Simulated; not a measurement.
**AlNH3OF (SMILES [NH2][Al]([OH])[F]): B3LYP/6-31G(d) (spherical functions)**

Aim: the vertical ionisation energy of AlNH3OF at B3LYP/6-31G* (spherical functions), from 2 runs. 

The results are computed with an electronic-structure code.

124 further runs of the same task are left out: 124 set aside as unsound or not needed.

### 1 The system as given

The species is AlNH3OF (7 atoms), meant as a singlet with charge 0. As SMILES, `[NH2][Al]([OH])[F]`. The shape is that of a PBE0-D4/def2-TZVP optimisation. This is one conformer, not always the lowest.

Bond lengths: N1–Al2 1.755 Å, Al2–O3 1.685 Å, Al2–F4 1.644 Å, N1–H5 1.006 Å, N1–H6 1.006 Å, O3–H7 0.954 Å. Angles: N1–Al2–O3 124.9°, N1–Al2–F4 118.1°, O3–Al2–F4 117.0°, Al2–N1–H5 123.7°, Al2–N1–H6 125.7°, Al2–O3–H7 124.9°, H5–N1–H6 110.6°.

### 2 A single-point energy at B3LYP/6-31G(d) (spherical functions)

File molecule.yaml:

```yaml
basis:
  gaussian:
    orbitals: 6-31G_st_-spherical.json
crystal:
  periodic: [false, false, false]
  atoms:
    - {symbol: N, position_ang: [-0.569800, 0.926800, -0.530800]}
    - {symbol: Al, position_ang: [-0.133300, -0.630000, 0.151800]}
    - {symbol: O, position_ang: [1.368400, -1.004200, 0.819000]}
    - {symbol: F, position_ang: [-1.265600, -1.822100, 0.146500]}
    - {symbol: H, position_ang: [-1.473200, 1.130200, -0.925100]}
    - {symbol: H, position_ang: [0.029600, 1.732300, -0.586700]}
    - {symbol: H, position_ang: [2.105200, -0.401000, 0.879500]}
output: {orbitals: {seedname: orbitals}}
hamiltonian:
  xc: {name: B3LYP}
accuracy: high
```

The basis set 6-31G* is read from a file made from the Basis Set Exchange's data (not shown).

On the command line:

```console
$ dft run molecule.yaml --threads 1 --pin off --max-ram 2610MiB --events-out events.jsonl --progress --plain --runs-dir runs
```

Log:

```text
Warning: RAYON_NUM_THREADS=1 ignored (pool sized by the plan → 1); use --threads N
Functional definition: B3LYP
  name "B3LYP"
  parameter a0 = 0.2
  parameter ax = 0.72
  parameter ac = 0.81
  exchange = (1 - a0 - ax)*slater_x + ax*b88_x + a0*exact_x
  correlation = (1 - ac)*vwn_rpa_c + ac*lyp_c
1417 factors; integrals over basis functions are off by at most 3.5e-9 eV
mean field evaluation 1: about -12890.9206 eV, gradient 8.4e1 eV
mean field evaluation 2: about -12871.9789 eV, gradient 1.3e2 eV
mean field evaluation 4: about -12903.5152 eV, gradient 6.1e0 eV
mean field evaluation 8: about -12903.7074 eV, gradient 3.4e-1 eV
mean field evaluation 16: about -12903.7076 eV, gradient 6.2e-6 eV
mean field -12903.70762688 eV, -474.2025088408 hartree, gradient 1.5e-8 eV, S^2 0.000000; 0 other end points of the search recorded, 0 dependent functions left out
reference -12903.70766573 eV, -474.2025102685 hartree; 20, 20 occupied and 46, 46 virtual orbitals, 1417 factors
Total energy: -12903.70766573 eV, -474.2025102685 hartree
```

It took 6.6 s on 1 thread of Arm Neoverse V1, shared host; peak memory 0.19 GiB.

### 3 The doublet cation at the same level

File job.yaml:

```yaml
crystal:
  periodic: [false, false, false]
  atoms:
    - {symbol: N, position_ang: [-0.569800, 0.926800, -0.530800]}
    - {symbol: Al, position_ang: [-0.133300, -0.630000, 0.151800]}
    - {symbol: O, position_ang: [1.368400, -1.004200, 0.819000]}
    - {symbol: F, position_ang: [-1.265600, -1.822100, 0.146500]}
    - {symbol: H, position_ang: [-1.473200, 1.130200, -0.925100]}
    - {symbol: H, position_ang: [0.029600, 1.732300, -0.586700]}
    - {symbol: H, position_ang: [2.105200, -0.401000, 0.879500]}
basis:
  gaussian: {orbitals: 6-31G_st_-spherical.json}
total_charge: 1
magnetization: {spin_polarized: true, initial_magnetization: 1}
hamiltonian: {xc: {name: B3LYP}}
accuracy: high
output: {orbitals: {seedname: orbitals}}
```

The basis set 6-31G* is read from a file made from the Basis Set Exchange's data (not shown).

On the command line:

```console
$ dft run job.yaml --threads 1 --pin off --max-ram 2610MiB --events-out events.jsonl --progress --plain --runs-dir runs
```

Log:

```text
Warning: RAYON_NUM_THREADS=1 ignored (pool sized by the plan → 1); use --threads N
Functional definition: B3LYP
  name "B3LYP"
  parameter a0 = 0.2
  parameter ax = 0.72
  parameter ac = 0.81
  exchange = (1 - a0 - ax)*slater_x + ax*b88_x + a0*exact_x
  correlation = (1 - ac)*vwn_rpa_c + ac*lyp_c
1416 factors; integrals over basis functions are off by at most 3.5e-9 eV
mean field evaluation 1: about -12874.8126 eV, gradient 7.4e1 eV
mean field evaluation 2: about -12789.5707 eV, gradient 1.5e2 eV
mean field evaluation 4: about -12889.7205 eV, gradient 2.9e1 eV
mean field evaluation 8: about -12893.5806 eV, gradient 4.0e-1 eV
mean field evaluation 16: about -12893.7087 eV, gradient 1.7e-3 eV
mean field evaluation 32: about -12892.0740 eV, gradient 1.4e1 eV
mean field -12893.70871626 eV, -473.8350556528 hartree, gradient 7.4e-8 eV, S^2 0.758313; 2 other end points of the search recorded, 0 dependent functions left out
reference -12893.70875569 eV, -473.8350571021 hartree; 20, 19 occupied and 46, 47 virtual orbitals, 1416 factors
Total energy: -12893.70875569 eV, -473.8350571021 hartree
```

Wall time 12 s (1 thread of Arm Neoverse V1, shared host); peak memory 0.28 GiB.

### 4 What came out

Level: B3LYP/6-31G* (spherical functions).

| quantity | value |
| --- | --- |
| singlet AlNH3OF: total energy | -474.20251 Eh |
| singlet AlNH3OF: HOMO energy | -7.03 eV |
| singlet AlNH3OF: LUMO energy | -0.41 eV |
| singlet AlNH3OF: HOMO–LUMO gap | 6.63 eV |
| doublet cation: total energy | -473.83506 Eh |
| doublet cation: HOMO energy (highest over α and β) | -14.46 eV |
| doublet cation: LUMO energy (lowest over α and β) | -12.87 eV |
| doublet cation: ⟨S²⟩ | 0.758 |
| vertical ionisation energy (to the doublet cation) | 9.999 eV |

**Reading.** Removing an electron at fixed nuclei costs 10.00 eV (231 kcal/mol). The negative HOMO energy of the first species, 7.03 eV, lies 2.97 eV below that difference.
